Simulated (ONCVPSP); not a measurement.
# Platinum: generating and testing an ONCV potential

Task: generate the file, and judge it by its errors in other configurations, its logarithmic derivatives, its ghosts and its cutoff.

Program: ONCVPSP 4.0.1.1 (patched build). Reference atom: PBEsol, scalar-relativistic, spherical and spin-unpolarised. All values are calculated.

## Step 1: Settings

The settings as typed:

```
element                 : platinum (Pt, Z = 78)
type                    : optimised norm-conserving Vanderbilt (ONCV)
frozen core             : [Kr] 4d10
valence charge          : 32
reference configuration : 4f14 5s2 5p6 5d9 6s1
partial waves           : 5s+6s: rc 1.45 bohr, ncon 4, nbas 8, qcut 6.7 1/bohr, 2 projectors; 5p: rc 1.55 bohr, ncon 4, nbas 7, qcut 8.8 1/bohr, 2 projectors, debl 1.6 Ha; 5d: rc 2.30 bohr, ncon 4, nbas 9, qcut 6.7 1/bohr, 2 projectors, debl 1.5 Ha; 4f: rc 1.00 bohr, ncon 3, nbas 7, qcut 16.7 1/bohr, 2 projectors, debl 3.5 Ha
local potential         : polynomial inside 0.90 bohr (lpopt 5, dvloc0 0 Ha)
core correction         : Teter function fitted to the true core (icmod 2), fcfact 0.65
```

The nodes and maxima of the atom's own shells, from an earlier all-electron run, set the scale for the radii.

All-electron outer shells of the reference configuration (PBEsol, scalar-relativistic, ld1.x):

```tsv
shell	level (eV)	outermost node (bohr)	outermost maximum (bohr)
4d	-306.68	0.20	0.42
5s	-101.88	0.49	0.87
4f	-70.14	–	0.38
5p	-56.04	0.53	0.98
5d	-6.17	0.57	1.26
6s	-5.70	1.14	2.38
6p	-0.78	1.36	3.60
```

## Step 2: The generation run

File Pt.dat:

```
# ATOM AND REFERENCE CONFIGURATION
# atsym  z   nc   nv     iexc    psfile
  Pt 78.00    9    5  -116133      upf
#
#   n    l    f
    1    0    2.00
    2    0    2.00
    2    1    6.00
    3    0    2.00
    3    1    6.00
    3    2   10.00
    4    0    2.00
    4    1    6.00
    4    2   10.00
    4    3   14.00
    5    0    2.00
    5    1    6.00
    5    2    9.00
    6    0    1.00
#
# PSEUDOPOTENTIAL AND OPTIMIZATION
# lmax
    3
#
#   l,   rc,      ep,       ncon, nbas, qcut
    0    1.45    0.00    4    8    6.70
    1    1.55    0.00    4    7    8.80
    2    2.30    0.00    4    9    6.70
    3    1.00    0.00    3    7   16.70
#
# LOCAL POTENTIAL
# lloc, lpopt,  rc(5),   dvloc0
    4    5    0.90    0.00
#
# VANDERBILT-KLEINMAN-BYLANDER PROJECTORs
# l, nproj, debl
    0    2    0.90
    1    2    1.60
    2    2    1.50
    3    2    3.50
#
# MODEL CORE CHARGE
# icmod, fcfact, rcfact
    2    0.65    0.65
#
# LOG DERIVATIVE ANALYSIS
# epsh1, epsh2, depsh
   -5.00    5.00    0.04
#
# OUTPUT GRID
# rlmax, drl
    6.00    0.01
#
# TEST CONFIGURATIONS
# ncnf
    4
# nvcnf
#   n    l    f
    5
    4    3   14.00
    5    0    2.00
    5    1    6.00
    5    2    9.00
    6    0    0.00
#
    5
    4    3   14.00
    5    0    2.00
    5    1    6.00
    5    2    8.00
    6    0    0.00
#
    5
    4    3   14.00
    5    0    2.00
    5    1    6.00
    5    2    7.00
    6    0    0.00
#
    5
    4    3   14.00
    5    0    2.00
    5    1    5.00
    5    2    9.00
    6    0    1.00
#
```

Run with:

```
$ oncvpsp.x < Pt.dat > Pt.out
```

Output in Pt.out (without the consistency checks and plot data):

```text
ONCVPSP  (Optimized Norm-Conservinng Vanderbilt PSeudopotential)
scalar-relativistic version 4.0.1.1, modified

#   n    l    f        energy (Ha)
    1    0    2.00    -2.8815641E+03
    2    0    2.00    -5.0622111E+02
    2    1    6.00    -4.3871173E+02
    3    0    2.00    -1.1890041E+02
    3    1    6.00    -9.9245557E+01
    3    2   10.00    -7.7938611E+01
    4    0    2.00    -2.5537281E+01
    4    1    6.00    -1.9092200E+01
    4    2   10.00    -1.1270292E+01
    4    3   14.00    -2.5775621E+00
    5    0    2.00    -3.7440827E+00
    5    1    6.00    -2.0594731E+00
    5    2    9.00    -2.2664960E-01
    6    0    1.00    -2.0938898E-01

Reference configufation results
  iterations    29
  all-electron total energy (Ha)   -1.84083646D+04

Begin loop to  construct optimized pseudo wave functions
and semi-local pseudopoentials for all angular momenta

Calculating optimized projector #   1

 for l=   0

    Fraction of norm inside rc  0.934671
    Optimizing pswf for qcut=   6.69 a_B^-1,  ecut=  22.39 Ha
    Residual kinetic energy error=  5.70D-04 Ha

    Energy error per electron        Cutoff
         Ha          eV             Ha
         0.01000     0.27211       16.09
         0.00100     0.02721       20.98
         0.00010     0.00272       72.47
         0.00001     0.00027       90.32

Calculating optimized projector #   2

 for l=   0

    Fraction of norm inside rc  0.049691
    Optimizing pswf for qcut=   6.69 a_B^-1,  ecut=  22.39 Ha
    Residual kinetic energy error=  3.27D-04 Ha

    Energy error per electron        Cutoff
         Ha          eV             Ha
         0.01000     0.27211       13.16
         0.00100     0.02721       19.72
         0.00010     0.00272       34.42
         0.00001     0.00027       92.83

WARNING wellstate: negative energy specified for n= 6 l=  1
WARNING scattering state with energy  0.25000000
WARNING will be used for the first projector

   Wellstate for l =  1  n =  6
     eigenvalue =   0.2500
     asymptotic potential =   0.7500
     half-point radius =  3.5724

Calculating optimized projector #   1

 for l=   1

    Fraction of norm inside rc  0.881662
    Optimizing pswf for qcut=   8.79 a_B^-1,  ecut=  38.66 Ha
    Residual kinetic energy error=  2.15D-06 Ha

    Energy error per electron        Cutoff
         Ha          eV             Ha
         0.01000     0.27211       12.29
         0.00100     0.02721       26.17
         0.00010     0.00272       31.81
         0.00001     0.00027       35.80

Calculating optimized projector #   2

 for l=   1

    Fraction of norm inside rc  0.064481
    Optimizing pswf for qcut=   8.79 a_B^-1,  ecut=  38.66 Ha
    Residual kinetic energy error=  3.11D-06 Ha

    Energy error per electron        Cutoff
         Ha          eV             Ha
         0.01000     0.27211        9.55
         0.00100     0.02721       23.72
         0.00010     0.00272       31.13
         0.00001     0.00027       36.37

   Wellstate for l =  2  n =  7
     eigenvalue =   1.2734
     asymptotic potential =   1.7734
     half-point radius =  5.0929

Calculating optimized projector #   1

 for l=   2

    Fraction of norm inside rc  0.822753
    Optimizing pswf for qcut=   6.70 a_B^-1,  ecut=  22.47 Ha
    Residual kinetic energy error=  7.27D-07 Ha

    Energy error per electron        Cutoff
         Ha          eV             Ha
         0.01000     0.27211       12.71
         0.00100     0.02721       15.77
         0.00010     0.00272       18.39
         0.00001     0.00027       20.26

Calculating optimized projector #   2

 for l=   2

    Fraction of norm inside rc  0.126694
    Optimizing pswf for qcut=   6.70 a_B^-1,  ecut=  22.47 Ha
    Residual kinetic energy error=  1.72D-06 Ha

    Energy error per electron        Cutoff
         Ha          eV             Ha
         0.01000     0.27211       12.11
         0.00100     0.02721       15.70
         0.00010     0.00272       18.63
         0.00001     0.00027       20.87

   Wellstate for l =  3  n =  5
     eigenvalue =   0.9224
     asymptotic potential =   1.4224
     half-point radius =  3.9842

Calculating optimized projector #   1

 for l=   3

    Fraction of norm inside rc  0.956182
    Optimizing pswf for qcut=  16.70 a_B^-1,  ecut= 139.51 Ha
    Residual kinetic energy error=  4.94D-05 Ha

    Energy error per electron        Cutoff
         Ha          eV             Ha
         0.01000     0.27211      112.69
         0.00100     0.02721      124.70
         0.00010     0.00272      135.06
         0.00001     0.00027      314.54

Calculating optimized projector #   2

 for l=   3

    Fraction of norm inside rc  0.009589
    Optimizing pswf for qcut=  16.70 a_B^-1,  ecut= 139.51 Ha
    Residual kinetic energy error=  5.83D-06 Ha

    Energy error per electron        Cutoff
         Ha          eV             Ha
         0.01000     0.27211       87.80
         0.00100     0.02721      109.05
         0.00010     0.00272      124.20
         0.00001     0.00027      136.40

Construct Vanderbilt / Kleinmman-Bylander projectors

B matrix Hermiticity error, ll=   0
   1   2    5.8826E-04

  Orthonormal projector coefficients  2.2141E+01  3.1866E+00

B matrix Hermiticity error, ll=   1
   1   2    3.6868E-04

  Orthonormal projector coefficients  1.6433E+01  2.0437E+00

B matrix Hermiticity error, ll=   2
   1   2   -1.4209E-04

  Orthonormal projector coefficients  7.6245E+00 -1.7678E+00

B matrix Hermiticity error, ll=   3
   1   2    4.8979E-04

  Orthonormal projector coefficients -2.7825E+01 -1.0004E+01

Model core correction analysis
  based on d2Exc/dn_idn_j

d2excae - all-electron derivatives

   -2.928473D-02   -1.124462D-02   -7.751989D-03   -2.937551D-03
   -7.877209D-04
   -1.124451D-02   -2.874022D-02   -2.477618D-02   -1.196834D-02
   -1.559374D-03
   -7.751938D-03   -2.477625D-02   -2.417822D-02   -1.479556D-02
   -2.305816D-03
   -2.937548D-03   -1.196844D-02   -1.479562D-02   -1.656362D-02
   -1.059497D-02
   -7.877215D-04   -1.559366D-03   -2.305687D-03   -1.059303D-02
   -2.565053D-02

d2excps - pseudofunction derivatives with no core correction

   -5.034519D-02   -2.114442D-02   -1.252901D-02   -3.183683D-03
   -1.546123D-03
   -2.114458D-02   -2.642048D-02   -2.367335D-02   -1.163431D-02
   -1.465794D-03
   -1.252905D-02   -2.367331D-02   -2.423311D-02   -1.495343D-02
   -2.242978D-03
   -3.183695D-03   -1.163438D-02   -1.495348D-02   -1.713864D-02
   -1.061456D-02
   -1.546143D-03   -1.465659D-03   -2.242848D-03   -1.061263D-02
   -2.564606D-02

rms 2nd derivative error    5.272266E-03

amplitude prefactor, scale prefactor
    6.4946    1.3312

d2excps - pseudofunction derivatives with core correction

   -3.215804D-02   -1.542023D-02   -1.019869D-02   -2.871063D-03
   -1.049786D-03
   -1.542019D-02   -2.377205D-02   -2.261170D-02   -1.148058D-02
   -1.242048D-03
   -1.019865D-02   -2.261168D-02   -2.368753D-02   -1.487262D-02
   -2.155441D-03
   -2.871065D-03   -1.148064D-02   -1.487266D-02   -1.713430D-02
   -1.060074D-02
   -1.049789D-03   -1.242029D-03   -2.155310D-03   -1.059880D-02
   -2.562734D-02

rms 2nd derivative error    1.903694E-03

Pseudoatom total energy -508.197026

Diagnostic tests using Vanderbilt-Kleinman-Bylander pseudopotentials
  1 or more projectors used as specified by nproj input data

   l    rcore       rmatch      e in        delta e   norm test  slope test

   0   1.4585175   1.5028013  -3.7440827  -0.0000038   1.0002066   1.0001962
   0   1.4585175   1.5028013  -0.2093890   0.0000095   1.0000576   1.0000365

   1   1.5577201   1.6050159  -2.0594731  -0.0000039   1.0001978   1.0002069
   1   1.5577201   1.6050159   0.2500000   0.0000233   1.0004542   1.0004542

   2   2.3118314   2.3820236  -0.2266496  -0.0000026   1.0000955   1.0000977
   2   2.3118314   2.3820236   1.2733504   0.0000121   1.0001521   1.0001521

   3   1.0005501   1.0309290  -2.5775621  -0.0000945   1.0005743   1.0006092
   3   1.0005501   1.0309290   0.9224379  -0.0000537   1.0007677   1.0007677

 Testing for bound ghosts
   n   l    E NL Schr. Eq   E Basis Diag.   E Cutoff

   1   0       -3.744086       -3.744082    124.29
       0                       -1.155983    124.29  WARNING - GHOST(-)
   2   0       -0.209379       -0.124246    124.29

   2   1       -2.059477       -2.059469     92.21

   3   2       -0.226652       -0.226397     83.05

   4   3       -2.577657       -2.577508    297.47

 Testing for highly-localized positive-energy ghosts
       l    <radius>/rc     E Basis Diag.   E Cutoff

       1        0.970916        9.360637     92.21  WARNING - GHOST(+)

Test configuration 0

   n   l     f        eae           eps        diff
   1   0  2.0000-2881.56410020
   2   0  2.0000 -506.22110922
   2   1  6.0000 -438.71173483
   3   0  2.0000 -118.90040524
   3   1  6.0000  -99.24555742
   3   2 10.0000  -77.93861075
   4   0  2.0000  -25.53728080
   4   1  6.0000  -19.09220034
   4   2 10.0000  -11.27029216
   4   3 14.0000   -2.57756213   -2.57765665   -9.45D-05
   5   0  2.0000   -3.74408267   -3.74408644   -3.76D-06
   5   1  6.0000   -2.05947307   -2.05947694   -3.86D-06
   5   2  9.0000   -0.22664960   -0.22665219   -2.59D-06
   6   0  1.0000   -0.20938898   -0.20937949    9.49D-06

    Total energies and differences
      AE_ref= -1.84083646D+04  AE_tst= -1.84083646D+04  dif=  0.00D+00
      PS_ref= -5.08197026D+02  PS_tst= -5.08197026D+02  dif= -1.66D-10
      PSP excitation error=  1.66D-10

Test configuration 1

   n   l     f        eae           eps        diff
   1   0  2.0000-2881.86673913
   2   0  2.0000 -506.52089190
   2   1  6.0000 -439.01158163
   3   0  2.0000 -119.20092683
   3   1  6.0000  -99.54608393
   3   2 10.0000  -78.23886955
   4   0  2.0000  -25.83826087
   4   1  6.0000  -19.39316677
   4   2 10.0000  -11.57116292
   4   3 14.0000   -2.87853606   -2.88296850   -4.43D-03
   5   0  2.0000   -4.04671639   -4.04841888   -1.70D-03
   5   1  6.0000   -2.36403297   -2.36461437   -5.81D-04
   5   2  9.0000   -0.52674491   -0.52685435   -1.09D-04

    Total energies and differences
      AE_ref= -1.84083646D+04  AE_tst= -1.84080255D+04  dif=  3.39D-01
      PS_ref= -5.08197026D+02  PS_tst= -5.07857860D+02  dif=  3.39D-01
      PSP excitation error= -1.26D-04

Test configuration 2

   n   l     f        eae           eps        diff
   1   0  2.0000-2882.33884948
   2   0  2.0000 -506.99434441
   2   1  6.0000 -439.48499977
   3   0  2.0000 -119.67335340
   3   1  6.0000 -100.01850527
   3   2 10.0000  -78.71152594
   4   0  2.0000  -26.31018571
   4   1  6.0000  -19.86507240
   4   2 10.0000  -12.04307914
   4   3 14.0000   -3.35007526   -3.35182642   -1.75D-03
   5   0  2.0000   -4.51390262   -4.51453513   -6.33D-04
   5   1  6.0000   -2.82493968   -2.82508045   -1.41D-04
   5   2  8.0000   -0.95216220   -0.95191653    2.46D-04

    Total energies and differences
      AE_ref= -1.84083646D+04  AE_tst= -1.84072906D+04  dif=  1.07D+00
      PS_ref= -5.08197026D+02  PS_tst= -5.07122917D+02  dif=  1.07D+00
      PSP excitation error= -1.98D-04

Test configuration 3

   n   l     f        eae           eps        diff
   1   0  2.0000-2882.87514504
   2   0  2.0000 -507.53244785
   2   1  6.0000 -440.02310527
   3   0  2.0000 -120.20896364
   3   1  6.0000 -100.55410890
   3   2 10.0000  -79.24760928
   4   0  2.0000  -26.84433436
   4   1  6.0000  -20.39911964
   4   2 10.0000  -12.57705098
   4   3 14.0000   -3.88318483   -3.87994636    3.24D-03
   5   0  2.0000   -5.03817594   -5.03682333    1.35D-03
   5   1  6.0000   -3.33960740   -3.33866218    9.45D-04
   5   2  7.0000   -1.42575296   -1.42438250    1.37D-03

    Total energies and differences
      AE_ref= -1.84083646D+04  AE_tst= -1.84061055D+04  dif=  2.26D+00
      PS_ref= -5.08197026D+02  PS_tst= -5.05938286D+02  dif=  2.26D+00
      PSP excitation error=  2.83D-04

Test configuration 4

   n   l     f        eae           eps        diff
   1   0  2.0000-2882.11747756
   2   0  2.0000 -506.75154138
   2   1  6.0000 -439.24393563
   3   0  2.0000 -119.42433557
   3   1  6.0000  -99.76969077
   3   2 10.0000  -78.46207712
   4   0  2.0000  -26.06012836
   4   1  6.0000  -19.61492004
   4   2 10.0000  -11.79206262
   4   3 14.0000   -3.09583284   -3.11122014   -1.54D-02
   5   0  2.0000   -4.23183609   -4.24148227   -9.65D-03
   5   1  5.0000   -2.53029813   -2.53583791   -5.54D-03
   5   2  9.0000   -0.64129165   -0.64080524    4.86D-04
   6   0  1.0000   -0.52232123   -0.52289688   -5.76D-04

    Total energies and differences
      AE_ref= -1.84083646D+04  AE_tst= -1.84060794D+04  dif=  2.29D+00
      PS_ref= -5.08197026D+02  PS_tst= -5.05906495D+02  dif=  2.29D+00
      PSP excitation error= -5.34D-03
```

Wall time 7.7 s (1 thread of Neoverse-N1, shared host).

The projector energies used in the p channel were -2.059, 0.250 Ha; the program set a typed value aside.

Partial waves on a coarse radial grid (AE all-electron, PS pseudo):

| r (bohr) | 4f AE | 4f PS |
| --- | --- | --- |
| 0.115 | 0.3204 | 0.0234 |
| 0.230 | 1.0608 | 0.2834 |
| 0.345 | 1.4065 | 0.9093 |
| 0.460 | 1.3743 | 1.5060 |
| 0.575 | 1.1801 | 1.5974 |
| 0.690 | 0.9520 | 1.2388 |
| 0.805 | 0.7429 | 0.8265 |
| 0.920 | 0.5686 | 0.5736 |
| 1.035 | 0.4302 | 0.4299 |
| 1.150 | 0.3232 | 0.3230 |
| 1.265 | 0.2418 | 0.2417 |
| 1.380 | 0.1807 | 0.1806 |
| 1.495 | 0.1349 | 0.1348 |
| 1.610 | 0.1007 | 0.1007 |
| 1.725 | 0.0753 | 0.0752 |
| 1.840 | 0.0563 | 0.0563 |
| 1.955 | 0.0422 | 0.0422 |
| 2.070 | 0.0317 | 0.0317 |
| 2.185 | 0.0238 | 0.0238 |
| 2.300 | 0.0179 | 0.0179 |
| 2.415 | 0.0135 | 0.0135 |
| 2.530 | 0.0102 | 0.0102 |
| 2.645 | 0.0077 | 0.0077 |
| 2.760 | 0.0058 | 0.0058 |
| 2.875 | 0.0044 | 0.0044 |
| 2.990 | 0.0033 | 0.0033 |

Densities times 4π (e/bohr³); a dash where the program caps the true core:

| r (bohr) | pseudo valence | true core | model core |
| --- | --- | --- | --- |
| 0.115 | 5.866 | – | 927.3 |
| 0.345 | 106.4 | 434.3 | 437.8 |
| 0.575 | 122.7 | 85.6 | 85.51 |
| 0.805 | 31.36 | 7.726 | 4.292 |
| 1.035 | 15.62 | 0.6101 | 0.00279 |
| 1.265 | 8.55 | 0.0485 | 0.003929 |
| 1.495 | 4.394 | 0.003992 | 0.0009577 |
| 1.725 | 2.266 | 0.0003402 | 1.736e-05 |
| 1.955 | 1.229 | 2.99e-05 | 2.39e-05 |
| 2.185 | 0.7119 | 2.673e-06 | 0 |
| 2.415 | 0.4319 | 2.702e-07 | 0 |
| 2.645 | 0.27 | 0 | 0 |
| 2.875 | 0.1725 | 0 | 0 |

## Step 3: Transferability, from the output's test configurations

Excitation and ionisation energies from 4f14 5s2 5p6 5d9 6s1, with the error of the potential.

| valence configuration | charge | ΔE all-electron (eV) | error AE − PS (meV) |
| --- | --- | --- | --- |
| 4f14 5s2 5p6 5d9 6s0 | +1 | 9.226 | -3.4 |
| 4f14 5s2 5p6 5d8 6s0 | +2 | 29.223 | -5.4 |
| 4f14 5s2 5p6 5d7 6s0 | +3 | 61.471 | +7.7 |
| 4f14 5s2 5p5 5d9 6s1 | +1 | 62.183 | -145 |

## Step 4: Scattering by logarithmic derivatives

Taken from the files of the generation run. The phase is arctan(r·R′/R) of the radial function R, unwrapped, with energies in Ha. A pole is an energy at which the radial function vanishes at the test radius. The pseudo phase is shifted by a multiple of π to meet the all-electron one at the reference energy. Levels narrower than the energy grid can be missing from the poles. The last column is the largest difference on the grid between −0.5 and +0.5 Ha.

```tsv
channel	radius (bohr)	reference (Ha)	poles AE	poles PS	window around the reference with phases within 0.05 rad (Ha)	largest difference near zero (rad)
s	1.48	-0.21	-3.02	-3.02, -1.12	above -1.1	0.000
p	1.58	-2.06	-1.18	-1.19	the whole range	0.000
d	2.34	-0.23	0.10, 4.20	0.10, 4.22	the whole range	0.000
f	1.01	-2.58	-1.97	-1.97	the whole range	0.000
```

Phases (rad) along the scan:

| E (Ha) | s AE | s PS | f AE | f PS |
| --- | --- | --- | --- | --- |
| -4.96 | 0.673 | 3.813 | 1.003 | 1.004 |
| -4.48 | -0.260 | 2.880 | 0.889 | 0.890 |
| -4.00 | -1.140 | 2.002 | 0.670 | 0.670 |
| -3.52 | -1.436 | 1.706 | 0.150 | 0.150 |
| -3.04 | -1.567 | 1.574 | -0.762 | -0.762 |
| -2.56 | -1.647 | 1.494 | -1.303 | -1.304 |
| -2.08 | -1.707 | 1.434 | -1.536 | -1.536 |
| -1.60 | -1.760 | 1.381 | -1.662 | -1.662 |
| -1.12 | -1.812 | -1.808 | -1.748 | -1.748 |
| -0.64 | -1.871 | -1.870 | -1.815 | -1.815 |
| -0.16 | -1.942 | -1.942 | -1.875 | -1.875 |
| 0.32 | -2.038 | -2.038 | -1.933 | -1.933 |
| 0.80 | -2.178 | -2.177 | -1.995 | -1.995 |
| 1.28 | -2.404 | -2.401 | -2.065 | -2.065 |
| 1.76 | -2.781 | -2.774 | -2.146 | -2.146 |
| 2.24 | -3.308 | -3.297 | -2.246 | -2.246 |
| 2.72 | -3.780 | -3.770 | -2.373 | -2.373 |
| 3.20 | -4.077 | -4.069 | -2.538 | -2.536 |
| 3.68 | -4.253 | -4.248 | -2.750 | -2.746 |
| 4.16 | -4.365 | -4.361 | -3.010 | -3.003 |
| 4.64 | -4.442 | -4.438 | -3.295 | -3.285 |

## Step 5: Convergence and ghost test

Read off the output, the cutoffs (Ha) at which the residual kinetic energy of the hardest occupied pseudo-wave falls to 1 and 0.1 mHa per electron: 125 Ha and 135 Ha.

The program's own ghost test: GHOST(-) flagged for s at -31.5 eV; GHOST(+) flagged for p at 254.7 eV.

Cutoff (Ha) at which the first wave of each channel reaches a given error (Ha per electron):

| error | s | p | d | f |
| --- | --- | --- | --- | --- |
| 1.0e-02 | 16.1 | 12.3 | 12.7 | 112.7 |
| 3.2e-03 | 18.6 | 22.1 | 14.3 | 119.1 |
| 1.0e-03 | 21.0 | 26.2 | 15.8 | 124.7 |
| 3.2e-04 | 31.8 | 29.3 | 17.1 | 130.0 |
| 1.0e-04 | 72.5 | 31.8 | 18.4 | 135.1 |
| 3.2e-05 | 82.6 | 33.7 | 19.3 | 188.9 |
| 1.0e-05 | 90.3 | 35.8 | 20.3 | 314.5 |

## Step 6: Results

| quantity | value |
| --- | --- |
| cutoffs for 1 and 0.1 mHa per electron, occupied waves | 125 Ha and 135 Ha |
| bound ghosts | s at -31.46 eV |
| GHOST(+) flags | p at 255 eV |
| largest test error (AE − PS) | -145 meV, for 4f14 5s2 5p5 5d9 6s1 |
| largest phase difference near zero energy, channels read | 0.000 rad |
| rms error of d²Exc/dn², without and with the model core | 5.27 and 1.90 mHa |
| projector energies reset by the program | p: -2.059, 0.250 Ha |

In words: A bound ghost (s) makes it unfit for use: electrons can fall into a state that the atom doesn't have. The worst unpolarised test, 4f14 5s2 5p5 5d9 6s1, is off by 145 meV on 62.2 eV; by total energies transferability rates as fair for so large an energy. That test lies far up in energy; among those under 40 eV, nearer to bonding, the largest error is 5.4 meV. The potential is very hard: the looser tolerance needs 125 Ha. At the looser tolerance the 4f wave is the slowest; 5p needs 26 Ha. Near zero energy the phases of the channels with partial waves agree within 0.001 rad. The pseudo curves have a pole with no partner nearby in the atom's: s at -1.12 Ha. The program also flags highly localised states, GHOST(+) (p). These are tests on the free atom; a crystal test is still owed.
